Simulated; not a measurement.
# Cd4Se: the cost of one run

Method: DFT PBE, scalar-relativistic, plane waves, PAW, unless a step names another level.

10 further runs of the same task are left out: 1 that didn't finish, 9 set aside as unsound or not needed. Runs told in other sessions of the task aren't counted.

## Step 1: The formula and the candidates

Pauling electronegativities: Cd 1.69, Se 2.55 (spread 0.86). No set of common oxidation states balances it. Tabulated atomic sizes suggest about 24 Å³/atom. 30 candidates were drawn, by swapping species into database cells of other compounds, at random by space group and Wyckoff sites, or by hand, as the table says:

```csv
name,made from,space group no.,Wyckoff sites,atoms (primitive cell),V (Å³/atom)
c01,database cell of GeF4,217,Cd 8c; Se 2a,5,31.2
c02,random,194,"Cd 4f, 2d, 2c; Se 2b",10,30.4
c03,random,216,Cd 16e; Se 4b,5,26.7
c04,built by hand: layered Cd-rich close-packed stacking,164,"Cd 2d, 2d; Se 1a",5,23.8
c05,random,191,"Cd 3g, 1b; Se 1a",5,28.8
c06,random,221,"Cd 3d, 1b; Se 1a",5,26.0
c07,database cell of SnI4,215,Cd 4e; Se 1a,5,30.5
c08,random,191,"Cd 2e, 2d; Se 1b",5,23.9
c09,database cell of OsCl4,65,"Cd 4g, 4j; Se 2a",5,24.1
c10,random,139,"Cd 4c, 4e; Se 2a",5,30.4
c11,random,139,Cd 8g; Se 2a,5,26.6
c12,database cell of SO4,216,Cd 16e; Se 4a,5,33.1
c13,random,191,"Cd 2c, 2d; Se 1a",5,27.3
c14,random,164,"Cd 2d, 2c; Se 1a",5,23.7
c15,random,225,"Cd 24e, 8c; Se 4a, 4b",10,26.5
c16,database cell of Fe4N,221,"Cd 3c, 1a; Se 1b",5,22.2
c17,database cell of Hg4Pt,229,Cd 8c; Se 2a,5,23.8
c18,built by hand: Fe4N anti-perovskite,221,"Cd 3c, 1a; Se 1b",5,26.5
c19,random,194,"Cd 6g, 2b; Se 2c",10,27.9
c20,built by hand: Ni4Mo (D1a),87,Cd 8h; Se 2a,5,23.7
c21,random,189,"Cd 3g, 1a; Se 1b",5,24.1
c22,built by hand: segregated CdSe/Cd (001) slab,115,"Cd 2g, 1d, 1c; Se 1a",5,25.2
c23,built by hand: PtPb4,125,Cd 8m; Se 2a,10,23.6
c24,random,189,"Cd 3f, 1a; Se 1b",5,29.9
c25,random,227,"Cd 16d, 16c; Se 8a",10,29.5
c26,random,127,"Cd 4h, 4f; Se 2c",10,27.2
c27,random,191,Cd 4h; Se 1b,5,26.2
c28,random,123,Cd 4j; Se 1b,5,26.6
c29,random,139,Cd 8h; Se 2b,5,30.0
c30,database cell of Be4B,129,"Cd 2a, 2c, 4f; Se 2c",10,27.1
```

## Step 2: Screening run of c06

File input.yaml:

```yaml
crystal:
  lattice:
    - [5.06327414, 0.0, 0.0]
    - [0.0, 5.06327414, 0.0]
    - [0.0, 0.0, 5.06327414]
  atoms:
    - { symbol: Cd, position: [0.5, 0.0, 0.0] }
    - { symbol: Cd, position: [0.0, 0.5, 0.0] }
    - { symbol: Cd, position: [0.0, 0.0, 0.5] }
    - { symbol: Cd, position: [0.5, 0.5, 0.5] }
    - { symbol: Se, position: [0.0, 0.0, 0.0] }
basis:
  ecutwfc: 420
kpoints:
  mp_grid: { grid: [3, 3, 3] }
hamiltonian:
  xc: pbe
scf:
  occupations: { method: gaussian, width: 0.2 }
  lower_state_search: "off"
output:
  forces: true
  stress: true
  eigenvalues: true
relax:
  adjacent_minimum: "off"
  f_tol: 0.08
  max_steps: 16
  cell: { stress_tol: 0.8 }
```

Launch:

```bash
$ dft run input.yaml --threads 1 --pin off --max-ram 2560MiB --backend cpu --events-out ev --progress --plain --runs-dir out
```

What time and memory should one allow on 1 thread of AMD EPYC (Zen 3), shared host?

About 12 s, with a peak of 0.41 GiB.
